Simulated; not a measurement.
# MoS2: the cost of one run

Method: DFT PBE+D3(BJ), scalar-relativistic, plane waves, PAW.

5 further runs of the same task are left out: 1 that didn't finish, 4 set aside as unsound or not needed.

### Step 1. The system as given

The structure is trigonal, space group P-3m1 (No. 164). Conventional cell: a = 3.135 Å, b = 3.135 Å, c = 32.000 Å, α = 90.00°, β = 90.00°, γ = 120.00°. Around Mo (site symmetry -3m) lie 6 S at 2.42 Å. Around S (site symmetry 3m) lie 3 Mo at 2.42 Å.

Coordinates:

```cif
data_structure
_symmetry_space_group_name_H-M 'P-3m1'
_symmetry_Int_Tables_number 164
_cell_length_a 3.1348
_cell_length_b 3.1348
_cell_length_c 32.0000
_cell_angle_alpha 90.000
_cell_angle_beta 90.000
_cell_angle_gamma 120.000
_cell_volume 272.34
loop_
_atom_site_label
_atom_site_type_symbol
_atom_site_symmetry_multiplicity
_atom_site_Wyckoff_symbol
_atom_site_fract_x
_atom_site_fract_y
_atom_site_fract_z
_atom_site_occupancy
Mo1 Mo 1 b 0.00000 0.00000 0.50000 1
S1 S 2 d 0.33333 0.66667 0.55030 1
```

This sheet was relaxed beforehand with the same method; its gap on the mesh is none (metal).

### Step 4. Setting up the map

Atoms count from 1 in the order of the input.

The upper layer of a bilayer is slid over the lower one; relaxed at each slide: nothing; the origin of the map has S6 above S2; the distance between the facing planes is held at 3.84 Å.

The axes are (1) slide of the upper layer along the first cell vector, from S6 above S2: 6 values from 0.000 to 0.833, periodic; (2) slide of the upper layer along the second cell vector, from S6 above S2: 6 values from 0.000 to 0.833, periodic.

Nothing else is relaxed. Points are written as (first, second).

The two vectors of the plane (Å): (3.135, 0.000, 0.000); (-1.567, 2.715, 0.000).

(The set-up runs are not shown.)

### Step 5. Point (0/6, 0/6) of the map's two axes

Input file input.yaml:

```yaml
crystal:
  lattice:
    - [3.1348192647, 0.0, 0.0]
    - [-1.5674096324, 2.7148331195, 0.0]
    - [0.0, 0.0, 23.9379458673]
  atoms:
    - { symbol: Mo, position: [0.0, 0.0, 0.2552218349] }
    - { symbol: S, position: [0.3333333333, 0.6666666667, 0.3224576151] }
    - { symbol: S, position: [0.6666666667, 0.3333333333, 0.1879860546] }
    - { symbol: Mo, position: [-0.3333333333, 0.3333333333, 0.5501081619] }
    - { symbol: S, position: [0.0, 1.0, 0.6173439421] }
    - { symbol: S, position: [0.3333333333, 0.6666666667, 0.4828723817] }
basis:
  ecutwfc: 420
kpoints:
  mp_grid: { grid: [12, 12, 1] }
hamiltonian:
  xc: pbe
  pseudopotentials: { kind: paw, paw: { folder: soft_1 } }
  dispersion: d3bj
scf:
  occupations: { method: gaussian, width: 0.1 }
output:
  forces: true
  eigenvalues: true
efield:
  axis: 3
  dipole_correction: true
  ramp_width: 0.04
```

Command:

```bash
$ dft run input.yaml --threads 1 --pin off --max-ram 3072MiB --backend cpu --events-out ev --progress --plain --runs-dir out
```

**Question.** How long does this run take on 1 thread of Arm Neoverse V1, shared host, and how much memory does it need?

About 12 s, with a peak of 0.4 GiB.
